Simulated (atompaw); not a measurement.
**A PAW (atompaw) potential for argon, from input to tests**

Task: generate the file, and judge it by its logarithmic derivatives, its ghosts and its cutoff.

Method: atompaw 4.2.0.5, PBE, scalar-relativistic.

4 further runs of the same task are left out: 4 set aside as unsound or not needed.

## (1) Settings

Typed settings, in words:

```json
{"element": "argon (Ar, Z = 18)", "type": "PAW", "frozen core": "[Ne]", "valence charge": "8", "reference configuration": "3s2 3p6", "partial waves": "3s (bound): rc 1.10 bohr; 3s channel at 2.4 Ry: rc 1.10 bohr; 3p (bound): rc 1.20 bohr; 3p channel at 1.85 Ry: rc 1.20 bohr; 3d channel at 0.25 Ry: rc 0.95 bohr; 3d channel at 1.25 Ry: rc 0.95 bohr", "local potential": "troulliermartins scheme with l = 3 at -0.5 Ry, radius 1.20 bohr", "core correction": "smooth core density matched at 0.95 bohr", "augmentation charge": "besselshape compensation charge, radius 0.66 bohr; PAW radius 1.20 bohr; waves and projectors: custom rrkj gramschmidtortho"}
```

The outer shells as boxes (Hund's rule for the drawing; the calculation is spin-unpolarised):

```
[Ne] core
3s [↑↓]
3p [↑↓][↑↓][↑↓]
```

The nodes and maxima of the atom's own shells, from an earlier all-electron run, set the scale for the radii.

All-electron outer shells of the reference configuration (PBE, scalar-relativistic, ld1.x):

```csv
shell,level (eV),outermost node (bohr),outermost maximum (bohr)
2s,-296.99,0.12,0.34
2p,-229.89,–,0.28
3s,-24.29,0.52,1.17
3p,-10.27,0.49,1.30
```

## (2) Generating the potential

Ar.input

```
Ar 18
GGA-PBE scalarrelativistic loggrid 1500 logderivrange -4 5 226
3 3 0 0 0 0
0 0 0
c
c
v
c
v
2
1.20 0.66 1.20 0.95
y
2.4
n
y
1.85
n
y
0.25
y
1.25
n
custom rrkj gramschmidtortho besselshape
3 -0.5 troulliermartins
1.10
1.10
1.20
1.20
0.95
0.95
PWSCFOUT
UPFDX 0.0125d0 UPFXMIN -7.d0 UPFZMESH 18.d0
END
```

On the command line:

```
atompaw < Ar.input > Ar.log
```

Output in the file Ar (summary file):

```text
 Completed calculations for Ar (AE)

 Exchange-correlation type: GGA, Perdew-Burke-Ernzerhof

 Radial integration grid is logarithmic 
 r0 =   4.4816477E-04 h =   8.0669659E-03   n =      1500 rmax =   8.0000000E+01

 Scalar relativistic calculation

 AEatom converged in  32 iterations
   nz     =  18.00
   delta  =       9.167536679170E-17

 All Electron Orbital energies:         
  n  l      occupancy      energy
  1  0      2.0000000E+00 -2.2934201E+02
  2  0      2.0000000E+00 -2.1828401E+01
  3  0      2.0000000E+00 -1.7850570E+00
  2  1      6.0000000E+00 -1.6896306E+01
  3  1      6.0000000E+00 -7.5482734E-01

 Total energy
   Total                    :    -1058.45974942553039

 ---
 Completed calculations for Ar (SC)

 Exchange-correlation type: GGA, Perdew-Burke-Ernzerhof

 Radial integration grid is logarithmic 
 r0 =   4.4816477E-04 h =   8.0669659E-03   n =      1500 rmax =   8.0000000E+01

 Scalar relativistic calculation

 SCatom converged in   3 iterations
   nz     =  18.00
   delta  =       6.029616136051E-17

 Valence Electron Orbital energies:         
  n  l      occupancy      energy
   3  0      2.0000000E+00 -1.7850570E+00
   3  1      6.0000000E+00 -7.5482734E-01

 Total energy
   Total                    :    -1058.45974942397265
   Valence                  :      -95.08094913766111

 PAW parameters: 
       lmax =            2
         rc =    1.2054323099404671     
        irc =          980
   rc_shape =   0.66337101260662712     
    rc_vloc =    1.2054323099404671     
    rc_core =   0.95389493799351788     
   Vloc: Norm-conserving Troullier-Martins with l= 3;e=  -5.0000E-01
   Projector type: RRKJ pseudization + Gram-Schmidt ortho.
   Bessel compensation charge shape zeroed at   6.6337E-01

 Number of basis functions     6
 No.   n  nodes  l      Energy         Cp coeff         Occ
  1    3    2    0   -0.1785057E+01  0.1000000E+01  0.2000000E+01
  2  999    3    0    0.2400000E+01  0.1146648E-01  0.0000000E+00
  3    3    1    1   -0.7548273E+00  0.1000000E+01  0.6000000E+01
  4  999    2    1    0.1850000E+01  0.8351076E-02  0.0000000E+00
  5  999    0    2    0.2500000E+00  0.1000000E+01  0.0000000E+00
  6  999    1    2    0.1250000E+01 -0.1890590E-02  0.0000000E+00

 Eigenvalues of overlap operator (in the basis of projectors):
    1        8.91391854E-01
    2        1.01088643E+00
    3        3.44326173E+00
    4        3.47606153E+00
    5        5.16544424E+00
    6        1.02711165E+02

 Orbital leakage outside PAW augmentation regions
   orb  is_core?  %out_of_sphere
   1 0    T          -0.00
   2 0    T           0.11
   3 0    F          60.87
   2 1    T           0.14
   3 1    F          71.77

 Summary of PAW energies
   Total valence energy     :    -95.08101845015619
   Smooth energy            :    160.68637102613425
   One center               :   -255.76738947629045
   Smooth kinetic           :     16.03252462634497
   Vloc energy              :      1.17979704465484
   Smooth exch-corr         :     -9.39639087061309
   One-center xc            :    -52.23383922586841

  Detected negative values for pseudo core + nhat
    which may cause trouble 
  Please try reducing rc_core and or adjusting compensation charge shape
```

Wall time 1.6 s (1 thread, shared host).

Partial waves on a coarse radial grid (AE all-electron, PS pseudo):

| r (bohr) | 3s AE | 3s PS |
| --- | --- | --- |
| 0.046 | 0.2513 | 0.0252 |
| 0.092 | 0.1054 | 0.0511 |
| 0.138 | -0.1207 | 0.0782 |
| 0.185 | -0.3118 | 0.1080 |
| 0.231 | -0.4243 | 0.1395 |
| 0.277 | -0.4626 | 0.1739 |
| 0.323 | -0.4392 | 0.2113 |
| 0.369 | -0.3700 | 0.2518 |
| 0.415 | -0.2698 | 0.2954 |
| 0.462 | -0.1484 | 0.3430 |
| 0.508 | -0.0208 | 0.3920 |
| 0.554 | 0.1079 | 0.4431 |
| 0.600 | 0.2324 | 0.4956 |
| 0.646 | 0.3492 | 0.5486 |
| 0.692 | 0.4560 | 0.6014 |
| 0.738 | 0.5516 | 0.6530 |
| 0.785 | 0.6373 | 0.7036 |
| 0.831 | 0.7093 | 0.7501 |
| 0.877 | 0.7698 | 0.7927 |
| 0.923 | 0.8193 | 0.8306 |
| 0.969 | 0.8585 | 0.8629 |
| 1.015 | 0.8880 | 0.8892 |
| 1.062 | 0.9092 | 0.9094 |
| 1.108 | 0.9221 | 0.9221 |
| 1.154 | 0.9281 | 0.9281 |
| 1.200 | 0.9279 | 0.9279 |

## (3) Scattering by logarithmic derivatives

Taken from the files of the generation run. The phase is arctan(r·u′/u) with u = r·R, unwrapped, with energies in Ry. A pole is an energy at which the radial function vanishes at the test radius. The pseudo phase is shifted by a multiple of π to meet the all-electron one at the reference energy. Levels narrower than the energy grid can be missing from the poles. The last column is the largest difference on the grid between −1 and +1 Ry.

| channel | radius (bohr) | reference (Ry) | poles AE | poles PS | window around the reference with phases within 0.05 rad (Ry) | largest difference near zero (rad) |
| --- | --- | --- | --- | --- | --- | --- |
| s | 1.21 | -1.79 | none | none | the whole range | 0.000 |
| p | 1.21 | -0.75 | none | none | the whole range | 0.000 |
| d | 1.21 | 0.25 | none | none | the whole range | 0.000 |

Phases (rad) along the scan:

| E (Ry) | p AE | p PS | d AE | d PS |
| --- | --- | --- | --- | --- |
| -4.00 | 1.005 | 1.004 | 1.165 | 1.165 |
| -3.52 | 0.952 | 0.951 | 1.142 | 1.142 |
| -3.04 | 0.886 | 0.886 | 1.115 | 1.115 |
| -2.56 | 0.803 | 0.802 | 1.083 | 1.083 |
| -2.08 | 0.696 | 0.696 | 1.045 | 1.045 |
| -1.60 | 0.557 | 0.557 | 0.998 | 0.998 |
| -1.12 | 0.377 | 0.377 | 0.938 | 0.938 |
| -0.64 | 0.152 | 0.152 | 0.863 | 0.863 |
| -0.16 | -0.107 | -0.107 | 0.763 | 0.763 |
| 0.32 | -0.372 | -0.373 | 0.629 | 0.629 |
| 0.80 | -0.610 | -0.610 | 0.446 | 0.446 |
| 1.28 | -0.804 | -0.804 | 0.202 | 0.202 |
| 1.76 | -0.955 | -0.955 | -0.097 | -0.097 |
| 2.24 | -1.071 | -1.071 | -0.412 | -0.412 |
| 2.72 | -1.161 | -1.161 | -0.688 | -0.687 |
| 3.20 | -1.232 | -1.233 | -0.901 | -0.901 |
| 3.68 | -1.290 | -1.290 | -1.060 | -1.060 |
| 4.16 | -1.337 | -1.337 | -1.177 | -1.177 |
| 4.64 | -1.377 | -1.377 | -1.265 | -1.265 |

## (4) Cutoff and ghost test in a Bessel basis

A separate test, outside the generator: the pseudo-atom's Hamiltonian at the reference potential is diagonalised in spherical Bessel functions j_l(qr) that vanish at 20 bohr, with q² up to the cutoff.

All-electron valence levels (Ry): 3s -1.7851, 3p -0.7548. The lowest levels of each channel (Ry) by cutoff; the last column sums, over occupied levels, occupation times the distance from the level at 400 Ry. A positive value at high cutoff is not a bound level.

| cutoff (Ry) | s #1 | p #1 | d #1 | f #1 | Σ f·Δε (mRy) |
| --- | --- | --- | --- | --- | --- |
| 8 | -1.6715 | -0.5999 | 0.0772 | 0.1199 | 1157.1 |
| 12 | -1.6949 | -0.7063 | 0.0772 | 0.1199 | 472.2 |
| 18 | -1.7451 | -0.7468 | 0.0771 | 0.1199 | 128.3 |
| 21 | -1.7606 | -0.7510 | 0.0771 | 0.1199 | 72.0 |
| 30 | -1.7806 | -0.7541 | 0.0771 | 0.1199 | 14.0 |
| 35 | -1.7837 | -0.7543 | 0.0771 | 0.1199 | 6.3 |
| 40 | -1.7842 | -0.7544 | 0.0771 | 0.1199 | 4.6 |
| 50 | -1.7843 | -0.7547 | 0.0770 | 0.1199 | 2.9 |
| 55 | -1.7845 | -0.7547 | 0.0770 | 0.1199 | 2.2 |
| 70 | -1.7849 | -0.7549 | 0.0770 | 0.1199 | 0.7 |
| 90 | -1.7849 | -0.7549 | 0.0770 | 0.1199 | 0.5 |
| 400 | -1.7850 | -0.7549 | 0.0770 | 0.1199 | 0.0 |

The sum stays within 10 mRy from 35 Ry and within 1 mRy from 70 Ry. The sum leaves out empty levels, which can need more. Ghost test: no level below the all-electron spectrum of its channel (s, p, d, f tested).

## (5) What came out

```
                                                quantity             value
               cutoffs for 10 and 1 mRy, occupied levels   35 Ry and 70 Ry
                                            bound ghosts        none found
largest phase difference near zero energy, channels read         0.000 rad
         lowest eigenvalue of the overlap (Bessel basis)         0.500 (s)
        share of valence orbitals outside the PAW sphere  3s 61 %, 3p 72 %
                                                UPF file       not written
```

In words: The potential is soft on the atom at that tolerance: the looser tolerance needs 35 Ry. The slowest occupied level is 3s: taken alone it needs 40 Ry to come within 1 mRy, against 30 Ry for 3p. The Bessel-basis test finds no level below the valence levels. Near zero energy the phases of the channels with partial waves agree within 0.001 rad. The pseudo core plus compensation charge is negative at some radii, so no UPF file was written.
